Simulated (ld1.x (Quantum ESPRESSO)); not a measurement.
# A TM potential for Br, from input to tests

Task: generate the file, and judge it by its errors in other configurations, its logarithmic derivatives, its ghosts and its cutoff.

Method: ld1.x (Quantum ESPRESSO) 7.5, LDA (PW92), scalar-relativistic.

### Step 1. Starting point

The settings as typed:

```
element                 : bromine (Br, Z = 35)
type                    : norm-conserving Troullier–Martins (Kleinman–Bylander form)
frozen core             : [Ar]
valence charge          : 17
reference configuration : 3d10 4s2 4p3 (charge +2)
partial waves           : 4s (bound): rc 1.00 bohr; 4p (bound): rc 1.20 bohr; 3d (bound): rc 0.95 bohr
local potential         : the d channel
core correction         : Bessel-smoothed model core, default radius (core density twice the valence density)
```

An earlier all-electron run gives the scale for the radii.

All-electron outer shells of the reference configuration (LDA (PW92), scalar-relativistic, ld1.x):

```json
{"shell": "3p", "level (eV)": "-197.34", "outermost node (bohr)": "0.21", "outermost maximum (bohr)": "0.48"}
{"shell": "3d", "level (eV)": "-91.08", "outermost node (bohr)": "–", "outermost maximum (bohr)": "0.43"}
{"shell": "4s", "level (eV)": "-42.07", "outermost node (bohr)": "0.67", "outermost maximum (bohr)": "1.38"}
{"shell": "4p", "level (eV)": "-28.43", "outermost node (bohr)": "0.70", "outermost maximum (bohr)": "1.58"}
{"shell": "4f", "level (eV)": "-3.98", "outermost node (bohr)": "–", "outermost maximum (bohr)": "5.72"}
```

### Step 2. The generation run

Br.in reads:

```
 &input
   title='Br', zed=35., rel=1, dft='PW', iswitch=3,
   config='[Ar] 3d10 4s2 4p3',
   nld=3, rlderiv=1.30, eminld=-9.0, emaxld=5.0, deld=0.04
 /
 &inputp
   pseudotype=2, tm=.true., lloc=2,
   nlcc=.true., new_core_ps=.true.,
   file_pseudopw='Br.UPF', file_wfcaegen='ae.wfc', file_wfcncgen='nc.wfc', file_beta='beta', file_chi='chi'
 /
3
4S  1  0   2.00   0.00  1.00  1.00  0.0
4P  2  1   3.00   0.00  1.20  1.20  0.0
3D  3  2  10.00   0.00  0.95  0.95  0.0
 &test
   configts(1)='3d10 4s2 4p3'
 /
```

Started as:

```sh
$ ld1.x < Br.in > Br.out
```

Output in Br.out (without the banner and most projector matrices):

```text
     Program LD1 v.7.5
     --------------------------- All-electron run ----------------------------

     Br
     scalar relativistic calculation

     atomic number is 35.00
     dft =PW   lsd =0 sic =0 latt =0  beta=0.20 tr2=1.0E-14
     Exchange-correlation= PW
                           (   1   4   0   0   0   0   0)
     mesh =1213 r(mesh) =  98.95369 a.u. xmin = -7.00 dx = 0.01250
     1 Ry =  13.60569312 eV, c = 137.03599908

     n l     nl                  e(Ry)          e(Ha)          e(eV)
     1 0     1S 1( 2.00)      -979.0408      -489.5204    -13320.5287
     2 0     2S 1( 2.00)      -128.9804       -64.4902     -1754.8683
     2 1     2P 1( 6.00)      -114.0857       -57.0428     -1552.2146
     3 0     3S 1( 2.00)       -19.2077        -9.6039      -261.3347
     3 1     3P 1( 6.00)       -14.5041        -7.2521      -197.3390
     3 2     3D 1(10.00)        -6.6941        -3.3471       -91.0783
     4 0     4S 1( 2.00)        -3.0920        -1.5460       -42.0692
     4 1     4P 1( 3.00)        -2.0895        -1.0448       -28.4295

     final scf error:  2.0E-15 reached in  24 iterations

     Etot =   -5203.610901 Ry,   -2601.805451 Ha,  -70798.733053 eV

     Ekin =    5314.529378 Ry,    2657.264689 Ha,   72307.855812 eV
     Encl =  -12497.535802 Ry,   -6248.767901 Ha, -170037.636919 eV
     Eh   =    2155.438487 Ry,    1077.719244 Ha,   29326.234606 eV
     Exc  =    -176.042964 Ry,     -88.021482 Ha,   -2395.186551 eV

     normalization and overlap integrals

     s(1S/1S) =  1.000000  <r> =   0.0428  <r2> =    0.0025  r(max) =   0.0279
     s(2S/2S) =  1.000000  <r> =   0.1898  <r2> =    0.0425  r(max) =   0.1604
     s(2P/2P) =  1.000000  <r> =   0.1656  <r2> =    0.0336  r(max) =   0.1280
     s(3S/3S) =  1.000000  <r> =   0.5524  <r2> =    0.3512  r(max) =   0.4817
     s(3P/3P) =  1.000000  <r> =   0.5646  <r2> =    0.3736  r(max) =   0.4817
     s(3D/3D) =  1.000000  <r> =   0.5892  <r2> =    0.4303  r(max) =   0.4305
     s(4S/4S) =  1.000000  <r> =   1.5866  <r2> =    2.8604  r(max) =   1.3766
     s(4P/4P) =  1.000000  <r> =   1.8487  <r2> =    3.9180  r(max) =   1.5796

     ------------------------ End of All-electron run ------------------------

     --------------------- Generating NC pseudopotential ---------------------

      Generating local pot.: lloc=2, matching radius rcloc =   0.9500

      Computing core charge for nlcc:

       r > 0.25 : true rho core
      Core charge pseudized with two Bessel functions
      Integrated core pseudo-charge :  15.45

      Wfc   4S  rcut= 0.995  Using Troullier-Martins method

      Wfc   4P  rcut= 1.215  Using Troullier-Martins method

     ------------------- End of pseudopotential generation -------------------

     [... the all-electron block is printed once more ...]


     Computing logarithmic derivative in   1.30138
     Computing logarithmic derivative in   1.30138
     Computing the partial wave expansion
     R is outside the sphere for l=    0 j= 0.00
     R is outside the sphere for l=    1 j= 0.00
       no projector for channel:   2

     ---------------------- Testing the pseudopotential ----------------------

     Br
     scalar relativistic calculation

     atomic number is 35.00   valence charge is 17.00
     dft =PW   lsd =0 sic =0 latt =0  beta=0.20 tr2=1.0E-14
     mesh =1213 r(mesh) =  98.95369 xmin = -7.00 dx = 0.01250

     n l     nl             e AE (Ry)        e PS (Ry)    De AE-PS (Ry)
     3 2     3D   1(10.00)       -6.69413       -6.69418        0.00005
     1 0     4S   1( 2.00)       -3.09203       -3.09198       -0.00005
     2 1     4P   1( 3.00)       -2.08953       -2.08950       -0.00003

     eps = 6.2E-15  iter = 19

     Etot =   -5203.610901 Ry,   -2601.805451 Ha,  -70798.733053 eV
     Etotps =  -379.579971 Ry,    -189.789986 Ha,   -5164.448604 eV

     Ekin =     351.897116 Ry,     175.948558 Ha,    4787.804177 eV
     Encl =    -852.013768 Ry,    -426.006884 Ha,  -11592.237864 eV
     Ehrt =     227.839829 Ry,     113.919915 Ha,    3099.918799 eV
     Ecxc =    -118.726143 Ry,     -59.363072 Ha,   -1615.351474 eV
     (Ecc =     -77.346495 Ry,     -38.673248 Ha,   -1052.352680 eV)
     Epseu=      11.422994 Ry,       5.711497 Ha,     155.417757 eV

     ---------------------- End of pseudopotential test ----------------------
```

Wall time 2.6 s (1 thread of Intel Xeon Platinum 8488C, shared host). (Generation and the later configuration tests together.)

Partial waves on a coarse radial grid (AE all-electron, PS pseudo):

```csv
r (bohr),4s AE,4s PS,4p AE,4p PS
0.060,0.0359,0.1190,0.1903,0.0062
0.120,0.2827,0.2221,0.2230,0.0242
0.180,0.1788,0.2962,0.0690,0.0519
0.240,-0.0681,0.3340,-0.1282,0.0863
0.300,-0.2909,0.3374,-0.2839,0.1236
0.360,-0.4227,0.3160,-0.3701,0.1604
0.420,-0.4563,0.2836,-0.3889,0.1940
0.480,-0.4102,0.2528,-0.3538,0.2229
0.540,-0.3090,0.2319,-0.2811,0.2474
0.600,-0.1751,0.2262,-0.1847,0.2690
0.660,-0.0263,0.2391,-0.0758,0.2900
0.720,0.1246,0.2743,0.0374,0.3133
0.780,0.2689,0.3351,0.1491,0.3415
0.840,0.4011,0.4204,0.2553,0.3770
0.900,0.5183,0.5207,0.3536,0.4209
0.960,0.6187,0.6187,0.4424,0.4733
1.020,0.7024,0.7024,0.5211,0.5316
1.080,0.7697,0.7697,0.5893,0.5915
1.140,0.8218,0.8218,0.6474,0.6476
1.200,0.8600,0.8600,0.6958,0.6958
1.260,0.8856,0.8856,0.7349,0.7349
1.320,0.9000,0.9000,0.7656,0.7656
1.380,0.9049,0.9049,0.7885,0.7885
1.440,0.9015,0.9015,0.8042,0.8042
1.500,0.8911,0.8911,0.8137,0.8137
1.560,0.8750,0.8750,0.8176,0.8176
```

(Part 1 of 2 ends here.)
